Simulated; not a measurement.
# KP2: from a guess to a relaxed structure

The task: take a trial cell of KP2 to zero force and stress.

Method: DFT PBE+D3(BJ), scalar-relativistic, plane waves, PAW.

## (1) The starting structure

Symmetry: P-3m1, No. 164, trigonal system. The conventional cell has a = 4.263 Å, b = 4.263 Å, c = 6.210 Å, α = 90.00°, β = 90.00°, γ = 120.00°. Around K (site symmetry -3m) lie 6 P at 2.90 Å. P (site symmetry 3m) is surrounded by 3 K at 2.90 Å.

Coordinates:

```xyz
3
Lattice="4.2627 0.0000 0.0000 -2.1314 3.6916 0.0000 0.0000 0.0000 6.2097" Properties=species:S:1:pos:R:3 pbc="T T T"
K     0.0000    0.0000    3.1049
P     0.0000    2.4611    4.6347
P     2.1314    1.2305    1.5750
```

A structure generator made this guess: sheets of the CeS2 type stacked in turn (P-3m1, No. 164). Lengths come from tabulated atomic sizes and are only a guess.

## (2) The guess as it stands, on a coarse mesh

Input file input.yaml:

```yaml
crystal:
  lattice:
    - [4.2627499, 0.0, 0.0]
    - [-2.13137495, 3.6916497, 0.0]
    - [0.0, 0.0, 6.20971665]
  atoms:
    - { symbol: K, position: [0.0, 0.0, 0.5] }
    - { symbol: P, position: [0.33333333, 0.66666667, 0.74636524] }
    - { symbol: P, position: [0.66666667, 0.33333333, 0.25363476] }
basis:
  ecutwfc: 420
kpoints:
  mp_grid: { grid: [6, 6, 4] }
hamiltonian:
  xc: pbe
  dispersion: d3bj
scf:
  occupations: { method: gaussian, width: 0.1 }
  lower_state_search: "off"
output:
  forces: true
  stress: true
  eigenvalues: true
```

Launch:

```
$ dft run input.yaml --threads 1 --pin off --max-ram 2048MiB --backend cpu --events-out ev --progress --plain --runs-dir out
```

Standard output:

```text
[... 32 lines left out ...]
SCF 1 converged in 7 iterations: F = -3044.124333 eV  dr2 = 4.72e-8
SCF converged after 7 iterations
Free energy (F): -3044.124333 eV
Harris-Foulkes:  -3044.124333 eV  (|F-HF|=4.41e-8)
Internal energy: -3044.085067 eV  (E = F + TS)
E sigma→0 (E₀):  -3044.104700 eV
Entropy (-TS):   -0.039265 eV (-13.088 meV/atom)
Fermi energy:    2.154560 eV
--- Per-component energies (eV) ---
  E_band       = -130.985339
  E_kinetic    = 387.030799
  E_local      = -922.914758  (includes V_loc(G=0)·N_el)
  E_nonlocal   = 81.355658
  E_hartree    = 322.593520
  E_xc         = -251.278567
  E_vxc        = -277.295968  (∫ρ·V_xc dr)
  E_paw        = -1920.704371  (= ΣΔE_a)
  E_vpaw       = -44.343947  (= ΣTr[D̂ρ^β])
  E_aug_tail   = 0.000003  (compensation charges beyond the density's cutoff)
  E_ewald      = -739.515563
  E_disp       = -0.651790  (pairwise vdW)
  E_smearing   = -0.039265  (= −TS)
  E_closure    = 0.000000  (closes the sum)
  Σ components = -3044.124333   (vs F -3044.124333, Δ=0.00e0)
--- Forces (eV/Å), atoms counted from 1 ---
  atom   1  K      0.00000000     0.00000000     0.00000000
  atom   2  P      0.00000000    -0.00000000     1.02293063
  atom   3  P     -0.00000000     0.00000000    -1.02293063
  max |Σ_I F_I| component: 9.25e-18 eV/Å
--- Stress (GPa, compression-positive) ---
        3.532321      -0.000000       0.000000
       -0.000000       3.532321      -0.000000
        0.000000       0.000000      -5.399779
  P = ⅓ Tr σ = 0.5550 GPa (5.550 kbar)
--- Band table (eV; the first three rows and the last of 24) ---
  k-point 0: bands = ["-26.6450", "-10.4669", "-10.2143", "-10.2143", "-7.1561", "-5.9090", "0.2580", "2.0098", "2.0098", "3.1072", "3.1072", "3.4073", "7.8970", "8.0845"]
  k-point 1: bands = ["-26.6450", "-10.4756", "-10.2142", "-10.2142", "-7.0255", "-6.0838", "0.6443", "2.0732", "2.0732", "2.7931", "3.0061", "3.0061", "8.1247", "8.4648"]
  k-point 2: bands = ["-26.6450", "-10.4843", "-10.2141", "-10.2141", "-6.8224", "-6.3289", "1.5157", "1.7417", "2.1521", "2.1521", "2.8906", "2.8906", "8.2761", "8.4973"]
  k-point 23: bands = ["-26.6260", "-10.4968", "-10.4968", "-10.2832", "-6.1811", "-6.1811", "0.9052", "0.9052", "1.4455", "1.7699", "2.6508", "2.6508", "9.0127", "9.0127"]
```

It took 2.3 s on 1 thread of AMD EPYC 7R43 (Zen 3), shared host; peak memory 0.39 GiB.

From the probe: pressure 0.6 GPa, largest force 1.02 eV/Å, gap on this mesh none (metal). A cheap, loose relaxation comes first.

## (3) A loose first relaxation

Changes to input.yaml since step 2:

```diff
@@ -23 +23,6 @@
   eigenvalues: true
+relax:
+  adjacent_minimum: "off"
+  f_tol: 0.04
+  max_steps: 70
+  cell: { stress_tol: 0.4 }
```

Launch:

```
$ dft run input.yaml --threads 1 --pin off --max-ram 2048MiB --backend cpu --events-out ev --progress --plain --runs-dir out
```

Standard output:

```text
Warning: RAYON_NUM_THREADS=1 ignored (pool sized by the plan → 1); use --threads N
Engine: dft, x86_64-unknown-linux-gnu
Pseudopotentials: kind: paw
Pseudopotential: K, paw, valence charge 9, recommended cutoff 420 eV (normal), K.paw
Pseudopotential: P, paw, valence charge 5, recommended cutoff 420 eV (normal), P.paw
Functional definition: PBE
  parameter kappa = 0.804
  parameter beta = 0.06672455060314922
  exchange = pbe_x(kappa = kappa, mu = beta*pi^2/3)
  correlation = pbe_c(beta = beta)
Crystal: 3 atoms, lattice volume = 97.720 Å³
Basis set: ecut = 420 eV, 1899 PW (Γ), exchange–correlation on 60×60×90 points (8 copies of the dense FFT grid, shifted against one another)
Bands: 14, of which v1, the nominal top of the filled ones, is band 10 counted from 1 (9 counted from 0)
Symmetry: 12 space group operations
Space group: P-3m1 (ITA 164), of the structure as read, at distance tolerance 4.6e-5 Å
k-points: 24 of 144
Non-local potential: K, projectors of the file, l = 0: 3, l = 1: 2, l = 2: 2
Non-local potential: P, projectors of the file, l = 0: 2, l = 1: 2, l = 2: 2
PAW form: soft (Blöchl's): semilocal exchange-correlation on the pseudo side does not see the compensation charge
PAW one-centre angular grid: K, 110 points (default); XC on 64 Gauss nodes
PAW one-centre angular grid: P, 110 points (default); XC on 64 Gauss nodes
Initial density: superposition of atomic densities (neutral atoms: chi_scale 0, normalization atom), corrected by the library's trained network
Initial wavefunctions: pseudopotential atomic-orbital guess
Functional: x = pbe(κ = 0.804, μ = 0.2195149727645171), c = pbe(β = 0.06672455060314922)
SCF iter   1: F=—  HF=-3044.126720 eV  |F-HF|=—  |Δ(HF+E_count)|=         —  Δρ=2.63e-3  dr2=5.78e-3  ethr=1.77e-3  ⟨swp⟩=7.2  Hψ=2185  notcnv=0
preconditioner: auto → Kerker (q_TF=auto, 2.077 Å⁻¹)  [metal: Δε(μ)=0.022 eV  Ē_g=9.669 eV  σ=0.100 eV  W_gap=0.12  n_scr=22 (ndim 8)  ℏωp=15.5 eV  f_vac=0.007  D(μ)=7.80/eV (n_scr^D=96)]
SCF iter   2: F=—  HF=-3044.124151 eV  |F-HF|=—  |Δ(HF+E_count)|=   2.57e-3  Δρ=1.37e-3  dr2=2.30e-3  ethr=3.04e-5  ⟨swp⟩=2.4  Hψ=717  notcnv=0
SCF iter   3: F=—  HF=-3044.124259 eV  |F-HF|=—  |Δ(HF+E_count)|=   1.08e-4  Δρ=3.26e-4  dr2=1.53e-4  ethr=1.21e-5  ⟨swp⟩=2.2  Hψ=434  notcnv=0
SCF iter   4: F=—  HF=-3044.124318 eV  |F-HF|=—  |Δ(HF+E_count)|=   5.86e-5  Δρ=1.50e-4  dr2=5.30e-5  ethr=8.07e-7  ⟨swp⟩=2.3  Hψ=480  notcnv=0
SCF iter   5: F=—  HF=-3044.124331 eV  |F-HF|=—  |Δ(HF+E_count)|=   1.33e-5  Δρ=5.17e-5  dr2=9.81e-6  ethr=2.79e-7  ⟨swp⟩=2.5  Hψ=475  notcnv=0
SCF iter   6: F=—  HF=-3044.124332 eV  |F-HF|=—  |Δ(HF+E_count)|=   7.49e-7  Δρ=1.75e-5  dr2=8.64e-7  ethr=5.16e-8  ⟨swp⟩=2.0  Hψ=443  notcnv=0
SCF iter   7: F=-3044.124333 eV  HF=-3044.124333 eV  |F-HF|=4.41e-8  |Δ(HF+E_count)|=   5.89e-7  Δρ=4.82e-6  dr2=4.72e-8  ethr=5.26e-10  ⟨swp⟩=5.2  Hψ=1914  notcnv=0
SCF 1 converged in 7 iterations: F = -3044.124333 eV  dr2 = 4.72e-8
relax step   1: F+E_penalty+E_count = -3044.12433278 eV  Δ(F+E_penalty+E_count) = +0.000e0 eV  max|allowed force component| = 1.023e0 eV/Å  Δτ_max = 0.0000 Å  P = +0.555 GPa  Ω = 97.720 Å³  (7 SCF iters, dr2 threshold 1.00e-7 eV, accepted)
Crystal: 3 atoms, lattice volume = 94.910 Å³
Basis set: ecut = 420 eV, 1861 PW (Γ), exchange–correlation on 60×60×90 points (8 copies of the dense FFT grid, shifted against one another)
Initial density: handed on by an earlier stage of this run
Initial wavefunctions: those handed on with the density
iter 1 solved again at ethr=2.33e-4 eV; its pass at ethr=3.10e-3 eV (dr2=4.44e-2 eV) is discarded
SCF iter   1: F=—  HF=-3044.993697 eV  |F-HF|=—  |Δ(HF+E_count)|=         —  Δρ=5.49e-3  dr2=4.44e-2  ethr=2.33e-4  ⟨swp⟩=1.2  Hψ=2750  notcnv=0
preconditioner: auto → Kerker (q_TF=auto, 2.087 Å⁻¹)  [metal: Δε(μ)=0.007 eV  Ē_g=9.790 eV  σ=0.100 eV  W_gap=0.04  n_scr=20 (ndim 8)  ℏωp=15.7 eV  f_vac=0.000  D(μ)=5.76/eV (n_scr^D=54)]
SCF iter   2: F=—  HF=-3044.991255 eV  |F-HF|=—  |Δ(HF+E_count)|=   2.44e-3  Δρ=3.23e-3  dr2=2.21e-2  ethr=2.33e-4  ⟨swp⟩=1.2  Hψ=342  notcnv=0
SCF iter   3: F=—  HF=-3044.989011 eV  |F-HF|=—  |Δ(HF+E_count)|=   2.24e-3  Δρ=7.82e-4  dr2=2.47e-3  ethr=1.16e-4  ⟨swp⟩=2.2  Hψ=428  notcnv=0
SCF iter   4: F=—  HF=-3044.988658 eV  |F-HF|=—  |Δ(HF+E_count)|=   3.52e-4  Δρ=2.17e-4  dr2=9.39e-5  ethr=1.30e-5  ⟨swp⟩=2.0  Hψ=422  notcnv=0
SCF iter   5: F=—  HF=-3044.988718 eV  |F-HF|=—  |Δ(HF+E_count)|=   5.93e-5  Δρ=6.91e-5  dr2=8.29e-6  ethr=4.94e-7  ⟨swp⟩=3.0  Hψ=618  notcnv=0
SCF iter   6: F=—  HF=-3044.988732 eV  |F-HF|=—  |Δ(HF+E_count)|=   1.45e-5  Δρ=2.34e-5  dr2=1.01e-6  ethr=4.36e-8  ⟨swp⟩=2.1  Hψ=469  notcnv=0
SCF iter   7: F=-3044.988734 eV  HF=-3044.988734 eV  |F-HF|=7.79e-8  |Δ(HF+E_count)|=   1.75e-6  Δρ=6.71e-6  dr2=9.41e-8  ethr=1.58e-9  ⟨swp⟩=8.4  Hψ=2021  notcnv=0
SCF 2 converged in 7 iterations: F = -3044.988734 eV  dr2 = 9.41e-8
relax step   2: F+E_penalty+E_count = -3044.98873399 eV  Δ(F+E_penalty+E_count) = -8.644e-1 eV  max|allowed force component| = 2.315e0 eV/Å  Δτ_max = 0.1923 Å  P = -2.047 GPa  Ω = 94.910 Å³  energy of the carried Pulay correction = +1.137e-4 eV  (7 SCF iters, dr2 threshold 3.00e-7 eV, accepted)
Crystal: 3 atoms, lattice volume = 92.194 Å³
Basis set: ecut = 420 eV, 1801 PW (Γ), exchange–correlation on 60×60×90 points (8 copies of the dense FFT grid, shifted against one another)
iter 1 solved again at ethr=1.02e-4 eV; its pass at ethr=3.10e-3 eV (dr2=1.93e-2 eV) is discarded
SCF iter   1: F=—  HF=-3046.196565 eV  |F-HF|=—  |Δ(HF+E_count)|=         —  Δρ=4.92e-3  dr2=1.93e-2  ethr=1.02e-4  ⟨swp⟩=1.6  Hψ=2722  notcnv=0
preconditioner: auto → Kerker (q_TF=auto, 2.097 Å⁻¹)  [metal: Δε(μ)=0.035 eV  Ē_g=10.044 eV  σ=0.100 eV  W_gap=0.19  n_scr=20 (ndim 8)  ℏωp=15.9 eV  f_vac=0.000  D(μ)=4.42/eV (n_scr^D=40)]
SCF iter   2: F=—  HF=-3046.196862 eV  |F-HF|=—  |Δ(HF+E_count)|=   2.97e-4  Δρ=2.99e-3  dr2=8.56e-3  ethr=1.02e-4  ⟨swp⟩=1.0  Hψ=336  notcnv=0
SCF iter   3: F=—  HF=-3046.197250 eV  |F-HF|=—  |Δ(HF+E_count)|=   3.88e-4  Δρ=4.57e-4  dr2=7.80e-4  ethr=4.51e-5  ⟨swp⟩=2.2  Hψ=445  notcnv=0
SCF iter   4: F=—  HF=-3046.197176 eV  |F-HF|=—  |Δ(HF+E_count)|=   7.45e-5  Δρ=1.41e-4  dr2=3.46e-5  ethr=4.11e-6  ⟨swp⟩=2.1  Hψ=445  notcnv=0
SCF iter   5: F=—  HF=-3046.197176 eV  |F-HF|=—  |Δ(HF+E_count)|=   1.04e-7  Δρ=5.19e-5  dr2=5.76e-6  ethr=1.82e-7  ⟨swp⟩=2.2  Hψ=496  notcnv=0
SCF iter   6: F=—  HF=-3046.197178 eV  |F-HF|=—  |Δ(HF+E_count)|=   2.21e-6  Δρ=1.58e-5  dr2=4.41e-7  ethr=3.03e-8  ⟨swp⟩=2.2  Hψ=495  notcnv=0
SCF iter   7: F=-3046.197178 eV  HF=-3046.197178 eV  |F-HF|=3.74e-8  |Δ(HF+E_count)|=   5.92e-7  Δρ=5.09e-6  dr2=5.33e-8  ethr=1.58e-9  ⟨swp⟩=7.4  Hψ=1873  notcnv=0
SCF 3 converged in 7 iterations: F = -3046.197178 eV  dr2 = 5.33e-8
relax step   3: F+E_penalty+E_count = -3046.19717841 eV  Δ(F+E_penalty+E_count) = -1.208e0 eV  max|allowed force component| = 3.101e0 eV/Å  Δτ_max = 0.1966 Å  P = -4.553 GPa  Ω = 92.194 Å³  energy of the carried Pulay correction = +2.269e-4 eV  (7 SCF iters, dr2 threshold 3.00e-7 eV, accepted)
[... from here on, the SCF cycles and remarks between the steps are left out ...]
relax step   4: F+E_penalty+E_count = -3047.45977665 eV  Δ(F+E_penalty+E_count) = -1.263e0 eV  max|allowed force component| = 3.185e0 eV/Å  Δτ_max = 0.1964 Å  P = -6.134 GPa  Ω = 89.525 Å³  energy of the carried Pulay correction = +3.413e-4 eV  (6 SCF iters, dr2 threshold 3.00e-7 eV, accepted)
relax step   5: F+E_penalty+E_count = -3048.70008326 eV  Δ(F+E_penalty+E_count) = -1.240e0 eV  max|allowed force component| = 3.136e0 eV/Å  Δτ_max = 0.1952 Å  P = -6.569 GPa  Ω = 86.048 Å³  energy of the carried Pulay correction = +4.953e-4 eV  (6 SCF iters, dr2 threshold 3.00e-7 eV, accepted)
relax step   6: F+E_penalty+E_count = -3049.78931582 eV  Δ(F+E_penalty+E_count) = -1.089e0 eV  max|allowed force component| = 1.979e0 eV/Å  Δτ_max = 0.1962 Å  P = -6.265 GPa  Ω = 82.553 Å³  energy of the carried Pulay correction = +6.562e-4 eV  (6 SCF iters, dr2 threshold 3.00e-7 eV, accepted)
relax step   7: F+E_penalty+E_count = -3050.31317184 eV  Δ(F+E_penalty+E_count) = -5.239e-1 eV  max|allowed force component| = 1.738e-1 eV/Å  Δτ_max = 0.1949 Å  P = -3.415 GPa  Ω = 76.555 Å³  energy of the carried Pulay correction = +9.473e-4 eV  (8 SCF iters, dr2 threshold 3.00e-7 eV, accepted)
relax step   8: F+E_penalty+E_count = -3050.41741587 eV  Δ(F+E_penalty+E_count) = -1.042e-1 eV  max|allowed force component| = 5.898e-1 eV/Å  Δτ_max = 0.0007 Å  P = -0.886 GPa  Ω = 71.308 Å³  energy of the carried Pulay correction = +1.219e-3 eV  (6 SCF iters, dr2 threshold 3.00e-7 eV, accepted)
relax step   9: F+E_penalty+E_count = -3050.44876194 eV  Δ(F+E_penalty+E_count) = -3.135e-2 eV  max|allowed force component| = 8.228e-2 eV/Å  Δτ_max = 0.0660 Å  P = +2.048 GPa  Ω = 66.096 Å³  energy of the carried Pulay correction = +1.506e-3 eV  (6 SCF iters, dr2 threshold 3.00e-7 eV, accepted)
relax step  10: F+E_penalty+E_count = -3050.46850363 eV  Δ(F+E_penalty+E_count) = -1.974e-2 eV  max|allowed force component| = 4.063e-2 eV/Å  Δτ_max = 0.0150 Å  P = +0.609 GPa  Ω = 68.522 Å³  energy of the carried Pulay correction = +1.370e-3 eV  (6 SCF iters, dr2 threshold 3.00e-7 eV, accepted)
relax step  11: F+E_penalty+E_count = -3050.47645009 eV  Δ(F+E_penalty+E_count) = -7.946e-3 eV  max|allowed force component| = 2.676e-2 eV/Å  Δτ_max = 0.0016 Å  P = +0.123 GPa  Ω = 69.535 Å³  energy of the carried Pulay correction = +1.315e-3 eV  (6 SCF iters, dr2 threshold 3.00e-7 eV, accepted)
relax step  12: F+E_penalty+E_count = -3050.47849531 eV  Δ(F+E_penalty+E_count) = -2.045e-3 eV  max|allowed force component| = 4.409e-3 eV/Å  Δτ_max = 0.0016 Å  P = +0.024 GPa  Ω = 69.810 Å³  energy of the carried Pulay correction = +1.300e-3 eV  (6 SCF iters, dr2 threshold 3.00e-7 eV, accepted)
Basis set: ecut = 420 eV, 1387 PW (Γ), exchange–correlation on 54×54×80 points (8 copies of the dense FFT grid, shifted against one another)
Initial wavefunctions: pseudopotential atomic-orbital guess (no wavefunctions were taken with the density)
iter 1 solved again at ethr=7.19e-8 eV; its pass at ethr=3.10e-3 eV (dr2=1.37e-5 eV) is discarded
SCF iter   1: F=—  HF=-3050.477794 eV  |F-HF|=—  |Δ(HF+E_count)|=         —  Δρ=1.00e-4  dr2=6.84e-7  ethr=7.19e-8  ⟨swp⟩=4.9  Hψ=3512  notcnv=0
preconditioner: auto → none  [metal: Δε(μ)=0.090 eV  Ē_g=11.922 eV  σ=0.100 eV  W_gap=0.44  n_scr=8 (ndim 8)  ℏωp=18.3 eV  f_vac=0.000  D(μ)=1.93/eV (n_scr^D=20)]
SCF iter   2: F=—  HF=-3050.477802 eV  |F-HF|=—  |Δ(HF+E_count)|=   8.32e-6  Δρ=5.01e-5  dr2=1.65e-7  ethr=3.60e-9  ⟨swp⟩=2.9  Hψ=601  notcnv=0
iter 3 did not close the SCF: its close was put off for the readings that it lacked (scf_convergence_deferred on its scf_iter line)
SCF iter   3: F=-3050.477804 eV  HF=-3050.477804 eV  |F-HF|=1.39e-9  |Δ(HF+E_count)|=   1.48e-6  Δρ=1.81e-6  dr2=9.16e-10  ethr=8.70e-10  ⟨swp⟩=2.8  Hψ=604  notcnv=0
iter 4 did not close the SCF: its close was put off for the readings that it lacked (scf_convergence_deferred on its scf_iter line)
SCF iter   4: F=-3050.477804 eV  HF=-3050.477804 eV  |F-HF|=4.18e-11  |Δ(HF+E_count)|=   1.55e-9  Δρ=4.06e-7  dr2=4.98e-11  ethr=4.82e-12  ⟨swp⟩=2.1  Hψ=578  notcnv=0
iter 5 did not close the SCF: its close was put off for the readings that it lacked (scf_convergence_deferred on its scf_iter line)
SCF iter   5: F=-3050.477804 eV  HF=-3050.477804 eV  |F-HF|=1.36e-12  |Δ(HF+E_count)|=  5.00e-11  Δρ=7.76e-8  dr2=2.19e-12  ethr=1.00e-12  ⟨swp⟩=2.0  Hψ=397  notcnv=0
SCF iter   6: F=-3050.477804 eV  HF=-3050.477804 eV  |F-HF|=4.55e-13  |Δ(HF+E_count)|=  2.27e-12  Δρ=1.02e-8  dr2=4.75e-14  ethr=1.00e-12  ⟨swp⟩=3.7  Hψ=1345  notcnv=0
SCF 13 converged in 6 iterations: F = -3050.477804 eV  dr2 = 4.75e-14
relax step  13: F+E_penalty+E_count = -3050.47780364 eV  Δ(F+E_penalty+E_count) = +6.917e-4 eV  max|allowed force component| = 4.231e-3 eV/Å  Δτ_max = 0.0000 Å  P = +0.021 GPa  Ω = 69.810 Å³  stress off target by 1.18e-1 GPa  SCF on the basis re-selected at this cell (its energy is not comparable with the rows above)  (6 SCF iters)
basis re-selected at this cell: Δ(F+E_penalty+E_count) = +6.917e-4 eV, ΔP = -0.003 GPa vs the last step (what re-selecting the basis moved, of the pressure what is left beyond the Pulay correction that the steps carried, after the strain that the cell walked since its last selection, with what the two solves' SCF thresholds leave and, on support functions, any second-order correction that the steps lacked; it is no measure of the basis error at this ecutwfc). The dense FFT grid was sized anew with the basis: this SCF ran on 27×27×40 points, the steps before it on 30×30×45, so part of this shift can come from that change (see relax.cell in the input reference). This SCF's stress stands 1.18e-1 GPa from its target on what of the cell is left free (relax.cell.stress_tol is 4.00e-1 GPa) and its largest allowed force component is 4.23e-3 eV/Å (relax.f_tol is 4.00e-2 eV/Å): within both
SCF converged after 6 iterations
Free energy (F): -3050.477804 eV
Harris-Foulkes:  -3050.477804 eV  (|F-HF|=4.55e-13)
Internal energy: -3050.468162 eV  (E = F + TS)
E sigma→0 (E₀):  -3050.472983 eV
Entropy (-TS):   -0.009642 eV (-3.214 meV/atom)
Fermi energy:    7.626608 eV
--- Per-component energies (eV) ---
  E_band       = -83.245132
  E_kinetic    = 394.483256
  E_local      = -654.986344  (includes V_loc(G=0)·N_el)
  E_nonlocal   = 80.663287
  E_hartree    = 213.506747
  E_xc         = -258.111549
  E_vxc        = -286.428803  (∫ρ·V_xc dr)
  E_paw        = -1920.510636  (= ΣΔE_a)
  E_vpaw       = -43.990024  (= ΣTr[D̂ρ^β])
  E_aug_tail   = 0.000004  (compensation charges beyond the density's cutoff)
  E_ewald      = -904.558922
  E_disp       = -0.954005  (pairwise vdW)
  E_smearing   = -0.009642  (= −TS)
  E_closure    = -0.000000  (closes the sum)
  Σ components = -3050.477804   (vs F -3050.477804, Δ=0.00e0)
--- Forces (eV/Å), atoms counted from 1 ---
  atom   1  K      0.00000000     0.00000000     0.00000000
  atom   2  P      0.00000000     0.00000000     0.00423144
  atom   3  P     -0.00000000    -0.00000000    -0.00423144
  max |Σ_I F_I| component: 7.40e-17 eV/Å
--- Stress (GPa, compression-positive) ---
       -0.027211       0.000000       0.000000
        0.000000      -0.027211      -0.000000
        0.000000      -0.000000       0.117720
  P = ⅓ Tr σ = 0.0211 GPa (0.211 kbar)
--- Band table (eV; the first three rows and the last of 24) ---
  k-point 0: bands = ["-24.1479", "-7.7302", "-7.5062", "-7.5062", "-7.1382", "0.6435", "3.5750", "3.5750", "5.3966", "5.4063", "7.9703", "7.9703", "10.5721", "12.5985"]
  k-point 1: bands = ["-24.1476", "-7.9726", "-7.5058", "-7.5058", "-6.8174", "0.3360", "3.5906", "3.5906", "5.1595", "6.2861", "7.8563", "7.8563", "10.0602", "12.1866"]
  k-point 2: bands = ["-24.1474", "-8.1231", "-7.5054", "-7.5054", "-6.5844", "0.0548", "3.6064", "3.6064", "5.1359", "7.1149", "7.7505", "7.7505", "9.3774", "11.8539"]
  k-point 23: bands = ["-24.1005", "-7.7930", "-7.7930", "-7.6196", "-4.0933", "-4.0933", "0.8235", "3.9353", "3.9353", "8.3191", "9.9778", "9.9778", "11.5255", "11.5255"]
--- Relaxed structure (12 steps of the walk, 12 accepted, 1 SCFs on fresh bases) ---
  F+E_penalty+E_count = -3050.47780364 eV   max|allowed force component| = 4.231e-3 eV/Å   (the final SCF, on the basis selected at the relaxed cell)
  cell:  # Å, volume = 69.8098 Å³
    - [3.807255605584572, 4.032659490296999e-33, -1.1547239511912023e-16]
    - [-1.903627802792286, 3.297180073136947, 5.773619755956013e-17]
    - [-1.6821321253559754e-16, -9.08767820203507e-33, 5.5611122277432425]
  atoms:
    - { symbol: K, position: [0.0, 1.9273879588775046e-34, 0.49999999999999994] }
    - { symbol: P, position: [0.33333333333333337, 0.6666666666666666, 0.9269417309576955] }
    - { symbol: P, position: [0.6666666666666666, 0.3333333333333333, 0.0730582690423045] }
```

Run time: 42 s. Hardware: 1 thread of AMD EPYC 7R43 (Zen 3), shared host; peak memory 0.41 GiB.

Relaxation path:

| step | E - E(step 1) (eV/cell) | largest force component (eV/Å) | pressure (GPa) | volume (Å³) |
| --- | --- | --- | --- | --- |
| 1 | 0.0000 | 1.0229 | 0.55 | 97.72 |
| 2 | -0.8644 | 2.3147 | -2.05 | 94.91 |
| 3 | -2.0728 | 3.1012 | -4.55 | 92.19 |
| 4 | -3.3354 | 3.1849 | -6.13 | 89.53 |
| 5 | -4.5757 | 3.1360 | -6.57 | 86.05 |
| 6 | -5.6650 | 1.9792 | -6.26 | 82.55 |
| 7 | -6.1888 | 0.1738 | -3.41 | 76.55 |
| 8 | -6.2931 | 0.5898 | -0.89 | 71.31 |
| 9 | -6.3244 | 0.0823 | 2.05 | 66.10 |
| 10 | -6.3442 | 0.0406 | 0.61 | 68.52 |
| 11 | -6.3521 | 0.0268 | 0.12 | 69.54 |
| 12 | -6.3542 | 0.0044 | 0.02 | 69.81 |
| 13 | -6.3535 | 0.0042 | 0.02 | 69.81 |

Step 1 is the start. Step 13 repeats the geometry before it on a plane-wave basis chosen anew for that cell, so its energy need not be comparable with the rows above.

|  | before | after | change |
| --- | --- | --- | --- |
| a (Å) | 4.263 | 3.807 | -10.7 % |
| b (Å) | 4.263 | 3.807 | -10.7 % |
| c (Å) | 6.210 | 5.561 | -10.4 % |
| volume (Å³/atom) | 32.57 | 23.27 | -28.6 % |
| shortest distance (Å) | 2.898 | 2.344 | -19.1 % |
| space group (0.01 Å) | P-3m1 | P-3m1 | same |

The run keeps the 12 symmetry operations of the start, so it could not have lowered the symmetry.

(Part 1 of 2 ends here.)
